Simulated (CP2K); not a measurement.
# C5H11Br (SMILES CCCCCBr) at GFN2-xTB

Aim: the energy difference between two shapes of C5H11Br at GFN2-xTB, from 2 runs. 

Program for the calculation: CP2K 2026.2.

3 further runs of the same task are left out: 3 set aside as unsound or not needed.

## Step 1: Starting point

C5H11Br has 17 atoms, charge 0, and is taken as a singlet. SMILES: `CCCCCBr`. The shape is that of a GFN2-xTB optimisation. This is one conformer, not always the lowest.

Bond lengths: C1–C2 1.523 Å, C2–C3 1.526 Å, C3–C4 1.526 Å, C4–C5 1.517 Å, C5–Br6 1.957 Å, C1–H7 1.087 Å, C1–H8 1.087 Å, C1–H9 1.088 Å, C2–H10 1.093 Å, C2–H11 1.092 Å, C3–H12 1.092 Å, C3–H13 1.093 Å, C4–H14 1.094 Å, C4–H15 1.093 Å, C5–H16 1.089 Å, C5–H17 1.089 Å. Some angles: C1–C2–C3 111.6°, C2–C3–C4 112.0°, C3–C4–C5 112.7°, C4–C5–Br6 111.8°, C1–C2–H10 109.4°, C1–C2–H11 109.4°, C3–C2–H10 109.4°, C3–C2–H11 109.3°, C2–C1–H7 110.5°, C2–C1–H8 110.6°.

## Step 2: The energy at GFN2-xTB

qs.inp reads:

```
&GLOBAL
 PROJECT qs
 RUN_TYPE ENERGY
 PRINT_LEVEL MEDIUM
&END

&FORCE_EVAL
 METHOD QUICKSTEP
 &DFT
  CHARGE 0
  MULTIPLICITY 1
  ! Quickstep
  &QS
   METHOD XTB
   EPS_DEFAULT 1.0E-10
   &XTB
    GFN_TYPE TBLITE
    &TBLITE
     METHOD GFN2
    &END
    CHECK_ATOMIC_CHARGES F
   &END
  &END
  &POISSON
   PERIODIC NONE
   POISSON_SOLVER ANALYTIC
  &END
  &SCF
   SCF_GUESS ATOMIC
   EPS_SCF 1.0E-06
   MAX_SCF 150
   ADDED_MOS 2
   &DIAGONALIZATION
    ALGORITHM STANDARD
   &END
   &MIXING
    METHOD DIRECT_P_MIXING
    ALPHA 0.4
   &END
   &SMEAR ON
    METHOD FERMI_DIRAC
    ELECTRONIC_TEMPERATURE [K] 300
   &END
  &END
  &PRINT
   &MOMENTS
    PERIODIC F
    REFERENCE COM
    MAX_MOMENT 1
   &END
   &MO ON
    ENERGIES T
    OCCUPATION_NUMBERS T
    NDIGITS 6
    &EACH
     QS_SCF 0
    &END
    ADD_LAST NUMERIC
   &END
   &HIRSHFELD OFF
   &END
  &END
 &END
 &SUBSYS
  ! vacuum box
  &CELL
   ABC [angstrom] 16.3 18.1 15.3
   PERIODIC NONE
  &END
  &COORD
   C      6.620660     6.861085     6.617450
   C      7.182980     7.572245     7.841410
   C      8.059270     8.758625     7.448910
   C      8.640250     9.468645     8.668830
   C      9.534530    10.635285     8.295160
   Br     8.526240    12.079815     7.442540
   H      6.014480     7.543125     6.025830
   H      5.999850     6.020185     6.916210
   H      7.426170     6.487165     5.989450
   H      7.771330     6.866885     8.433350
   H      6.359350     7.923205     8.467050
   H      7.462410     9.465415     6.867940
   H      8.875720     8.408595     6.811440
   H      9.242310     8.763455     9.250080
   H      7.828500     9.819905     9.310550
   H     10.002270    11.082025     9.171710
   H     10.300150    10.341965     7.577880
  &END
 &END
&END
```

Run with:

```
OMP_NUM_THREADS=1 cp2k.psmp qs.inp > qs.out
```

What it wrote, shortened:

```text
CP2K| version string:                                       CP2K version 2026.2
[...]
 GLOBAL| Method name                                                        CP2K
[...]
 GLOBAL| Run type                                                         ENERGY
[...]
                             - Atoms:                                         17
[...]
                             - Spherical basis functions:                     40
[...]
 Number of electrons:                                                         38
[...]
  *** SCF run converged in    15 steps ***
[...]
  Fermi energy:                                                -0.24601555777826
[...]
 TB_DIPOLE| Moment [Debye]          0.61105186      -1.96163478       0.78716504
 TB_DIPOLE| Derivative [a.u.]       0.00000000       0.00000000       0.00000000
[...]
 ENERGY| Total FORCE_EVAL ( QS ) energy [hartree]            -20.405708363911476
[...]
```

Run time: 0.46 s. Hardware: 1 thread of Arm Neoverse N1, shared host; peak memory 0.14 GiB.

## Step 3: The distorted shape

molecule.inp reads:

```
&GLOBAL
  PROJECT_NAME molecule
  RUN_TYPE ENERGY
  PRINT_LEVEL MEDIUM
&END GLOBAL

&FORCE_EVAL
  METHOD QUICKSTEP
  &DFT
    CHARGE 0
    MULTIPLICITY 1
    &QS
      METHOD XTB
      EPS_DEFAULT 1.0E-10
      &XTB
        GFN_TYPE TBLITE
        &TBLITE
          METHOD GFN2
        &END TBLITE
        CHECK_ATOMIC_CHARGES F
      &END XTB
    &END QS
    &POISSON
      PERIODIC NONE
      POISSON_SOLVER ANALYTIC
    &END POISSON
    &SCF
      SCF_GUESS ATOMIC
      EPS_SCF 1.0E-06
      MAX_SCF 150
      ADDED_MOS 2
      &DIAGONALIZATION
        ALGORITHM STANDARD
      &END DIAGONALIZATION
      &MIXING
        METHOD DIRECT_P_MIXING
        ALPHA 0.4
      &END MIXING
      &SMEAR ON
        METHOD FERMI_DIRAC
        ELECTRONIC_TEMPERATURE [K] 300
      &END SMEAR
    &END SCF
    &PRINT
      &MOMENTS
        PERIODIC F
        REFERENCE COM
        MAX_MOMENT 1
      &END MOMENTS
      &MO ON
        ENERGIES T
        OCCUPATION_NUMBERS T
        NDIGITS 6
        &EACH
          QS_SCF 0
        &END EACH
        ADD_LAST NUMERIC
      &END MO
      &HIRSHFELD OFF
      &END HIRSHFELD
    &END PRINT
  &END DFT
  &SUBSYS
    ! box in angstrom
    &CELL
      ABC [angstrom] 16.4 18.2 15.3
      PERIODIC NONE
    &END CELL
    &COORD
      C      6.705237     6.951021     6.691619
      C      7.182283     7.638818     7.855520
      C      8.160945     8.843183     7.499846
      C      8.627393     9.529085     8.767316
      C      9.606012    10.693502     8.331662
      Br     8.551603    12.177454     7.453890
      H      6.096786     7.582823     6.170226
      H      6.023788     6.022546     6.938778
      H      7.453504     6.534566     6.006804
      H      7.893718     6.895964     8.385997
      H      6.414803     7.983455     8.477138
      H      7.466869     9.611782     6.967686
      H      8.925395     8.396837     6.808630
      H      9.266685     8.824775     9.169468
      H      7.897005     9.900371     9.293196
      H     10.024027    11.268053     9.228046
      H     10.376212    10.377212     7.626496
    &END COORD
  &END SUBSYS
&END FORCE_EVAL
```

Run with:

```
OMP_NUM_THREADS=1 cp2k.psmp -i molecule.inp > molecule.out 2>&1
```

What it wrote, shortened:

```text
CP2K| version string:                                       CP2K version 2026.2
[...]
 GLOBAL| Method name                                                        CP2K
[...]
 GLOBAL| Run type                                                         ENERGY
[...]
                             - Atoms:                                         17
[...]
                             - Spherical basis functions:                     40
[...]
 Number of electrons:                                                         38
[...]
  *** SCF run converged in    15 steps ***
[...]
  Fermi energy:                                                -0.25846402613123
[...]
 TB_DIPOLE| Moment [Debye]          0.66175844      -2.04660980       1.08464980
 TB_DIPOLE| Derivative [a.u.]       0.00000000       0.00000000       0.00000000
[...]
 ENERGY| Total FORCE_EVAL ( QS ) energy [hartree]            -20.356190129864554
[...]
```

It took 0.48 s on 1 thread of Arm Neoverse N1, shared host; peak memory 0.14 GiB.

## Step 4: Summary of results

Level: GFN2-xTB.

| quantity | value |
| --- | --- |
| first shape: total energy | -20.40571 Eh |
| first shape: dipole moment (from atomic charges alone) | 2.20 D |
| first shape: HOMO energy | -10.95 eV |
| first shape: LUMO energy | -5.82 eV |
| first shape: HOMO–LUMO gap | 5.13 eV |
| distorted shape: total energy | -20.35619 Eh |
| distorted shape: dipole moment (from atomic charges alone) | 2.41 D |
| distorted shape: HOMO energy | -10.85 eV |
| distorted shape: LUMO energy | -6.16 eV |
| distorted shape: HOMO–LUMO gap | 4.69 eV |
| energy change with the atoms displaced | 1.347 eV |

With the atoms displaced the energy rises by 1.35 eV (130 kJ/mol). The dipole (first shape) comes from point charges on the atoms alone, without atomic dipoles, so it is partial. The dipole (distorted shape) comes from point charges on the atoms alone, without atomic dipoles, so it is partial.
